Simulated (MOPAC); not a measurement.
**PM6-D3H4 run of CH2GaNO (SMILES O=C=[N][GaH2])**

What is the electrostatic solvation energy at fixed shape (COSMO, methanol) of CH2GaNO at PM6-D3H4? 

The calculation is run with MOPAC 23.2.5.

### 1 The molecule

The species is CH2GaNO (6 atoms), meant as a singlet with charge 0. SMILES: `O=C=[N][GaH2]`. Geometry: a GFN2-xTB relaxation, a rough one for these elements and not checked as a minimum. This is one conformer, not always the lowest.

Bond lengths: O1–C2 1.154 Å, C2–N3 1.196 Å, N3–Ga4 1.821 Å, Ga4–H5 1.545 Å, Ga4–H6 1.546 Å. Angles: O1–C2–N3 179.9°, C2–N3–Ga4 179.2°, N3–Ga4–H5 116.7°, N3–Ga4–H6 116.7°, H5–Ga4–H6 126.6°.

### 2 The response to a field at PM6-D3H4

File calc.mop:

```
PM6-D3H4 STATIC 1SCF THREADS=1 AUX(PRECISION=6)
CH2GaNO

O 0.509780 1 -2.835730 1 0.341950 1
C 0.311590 1 -1.706490 1 0.207260 1
N 0.107820 1 -0.535810 1 0.067570 1
Ga -0.226170 1 1.240760 1 -0.150480 1
H -0.027540 1 1.814300 1 -1.571240 1
H -0.675470 1 2.022970 1 1.104940 1
```

The run is started by

```
mopac calc.mop
```

calc.out, cut to the lines that bear on the results:

```text
MOPAC v23.2.5
PM6-D3H4 CALCULATION RESULTS
[...]
           Empirical Formula: C H2 N O Ga  =     6 atoms
      MOLECULAR POINT GROUP   :   C2v
[...]
     SCF FIELD WAS ACHIEVED
[...]
          FINAL HEAT OF FORMATION =        -15.18532 KCAL/MOL =     -63.53538 KJ/MOL
          COSMO AREA              =        105.33 SQUARE ANGSTROMS
          COSMO VOLUME            =         85.59 CUBIC ANGSTROMS
          IONIZATION POTENTIAL    =         10.498131 EV
          HOMO LUMO ENERGIES (EV) =        -10.498 -1.012
          NO. OF FILLED LEVELS    =         10
          MOLECULAR WEIGHT        =        113.7679         POINT GROUP:  C2v
[...]
              NET ATOMIC CHARGES AND DIPOLE CONTRIBUTIONS
  ATOM NO.   TYPE          CHARGE      No. of ELECS.   s-Pop       p-Pop
    1          O          -0.378910        6.3789     1.82881     4.55010
    2          C           0.567384        3.4326     1.01332     2.41930
    3          N          -0.529177        5.5292     1.52547     4.00371
    4         Ga           0.054203        2.9458     1.27814     1.66766
    5          H           0.143192        0.8568     0.85681
    6          H           0.143308        0.8567     0.85669
 DIPOLE           X         Y         Z       TOTAL
 POINT-CHG.    -0.895     4.836    -0.589     4.953
 HYBRID         0.233    -1.291     0.156     1.321
 SUM           -0.662     3.544    -0.432     3.632
[...]
          CARTESIAN COORDINATES
    NO.       ATOM         X         Y         Z
     1         O        3.0545    0.0001   -0.0051
     2         C        1.9001   -0.0002    0.0018
     3         N        0.7037   -0.0002    0.0105
     4        Ga       -1.1171    0.0000   -0.0012
     5         H       -1.8102    1.3808   -0.0035
     6         H       -1.8125   -1.3806   -0.0035
 ENERGY OF "REORIENTED" SYSTEM WITHOUT FIELD:      -15.18532 Kcal/mol
 APPLIED ELECTRIC FIELD MAGNITUDE:         0.10284 VOLTS PER ANGSTROM
    Step  1 of 36 done (+X)
[...]
 * JOB ENDED NORMALLY *
[...]
```

It took 0.08 s on 1 thread of Arm Neoverse N1, shared host.

### 3 Energy and forces at PM6-D3H4 (COSMO methanol)

File mol.mop:

```
EPS=32.6 1SCF GRADIENTS PM6-D3H4 AUX(PRECISION=6) THREADS=1
PM6-D3H4 gradient

O      0.509780 1    -2.835730 1     0.341950 1
C      0.311590 1    -1.706490 1     0.207260 1
N      0.107820 1    -0.535810 1     0.067570 1
Ga    -0.226170 1     1.240760 1    -0.150480 1
H     -0.027540 1     1.814300 1    -1.571240 1
H     -0.675470 1     2.022970 1     1.104940 1
```

The run is started by

```
mopac mol.mop
```

mol.out, cut to the lines that bear on the results:

```text
MOPAC v23.2.5
PM6-D3H4 CALCULATION RESULTS
[...]
           Empirical Formula: C H2 N O Ga  =     6 atoms
      MOLECULAR POINT GROUP   :   C2v
[...]
     SCF FIELD WAS ACHIEVED
[...]
          FINAL HEAT OF FORMATION =        -20.10877 KCAL/MOL =     -84.13510 KJ/MOL
          VAN DER WAALS AREA      =        105.33 SQUARE ANGSTROMS
          DIELECTRIC ENERGY       =         -0.27180 EV
          COSMO AREA              =        105.33 SQUARE ANGSTROMS
          COSMO VOLUME            =         85.59 CUBIC ANGSTROMS
          GRADIENT NORM           =        127.41433          =       52.01668 PER ATOM
          IONIZATION POTENTIAL    =         10.712868 EV
          HOMO LUMO ENERGIES (EV) =        -10.713 -0.696
          NO. OF FILLED LEVELS    =         10
          MOLECULAR WEIGHT        =        113.7679         POINT GROUP:  C2v
[...]
                             CARTESIAN COORDINATES
   1    O        0.509780000    -2.835730000     0.341950000
   2    C        0.311590000    -1.706490000     0.207260000
   3    N        0.107820000    -0.535810000     0.067570000
   4   Ga       -0.226170000     1.240760000    -0.150480000
   5    H       -0.027540000     1.814300000    -1.571240000
   6    H       -0.675470000     2.022970000     1.104940000
           Empirical Formula: C H2 N O Ga  =     6 atoms
      MOLECULAR POINT GROUP   :   C2v
[...]
              NET ATOMIC CHARGES AND DIPOLE CONTRIBUTIONS
  ATOM NO.   TYPE          CHARGE      No. of ELECS.   s-Pop       p-Pop
    1          O          -0.471215        6.4712     1.82258     4.64863
    2          C           0.583644        3.4164     1.00626     2.41009
    3          N          -0.509935        5.5099     1.53398     3.97596
    4         Ga           0.081122        2.9189     1.28774     1.63113
    5          H           0.157941        0.8421     0.84206
    6          H           0.158443        0.8416     0.84156
 DIPOLE           X         Y         Z       TOTAL
 POINT-CHG.    -1.167     6.346    -0.768     6.498
 HYBRID         0.247    -1.370     0.165     1.402
 SUM           -0.921     4.976    -0.603     5.096
[...]
 * JOB ENDED NORMALLY *
[...]
```

Wall time 0.04 s (1 thread of Arm Neoverse N1, shared host).

### 4 Summary of results

At PM6-D3H4:

| quantity | value |
| --- | --- |
| gas phase: dipole moment | 3.63 D |
| gas phase: HOMO energy | -10.50 eV |
| gas phase: LUMO energy | -1.01 eV |
| gas phase: HOMO–LUMO gap | 9.49 eV |
| gas phase: heat of formation | -15.2 kcal/mol |
| COSMO, methanol: dipole moment | 5.10 D |
| COSMO, methanol: HOMO energy | -10.71 eV |
| COSMO, methanol: LUMO energy | -0.70 eV |
| COSMO, methanol: HOMO–LUMO gap | 10.02 eV |
| COSMO, methanol: heat of formation at this unrelaxed shape | -20.1 kcal/mol |
| COSMO, methanol: largest force on an atom | 3.606 eV/Å |
| energy change from gas to solvent at fixed shape | -0.214 eV |

The solvent model (COSMO, methanol) lowers the energy by 0.21 eV (−4.9 kcal/mol) at the same shape. It holds the electrostatic part alone, without cavity or dispersion terms. The largest force (COSMO, methanol) is 3.61 eV/Å: the shape isn't a stationary point for this species at this level.
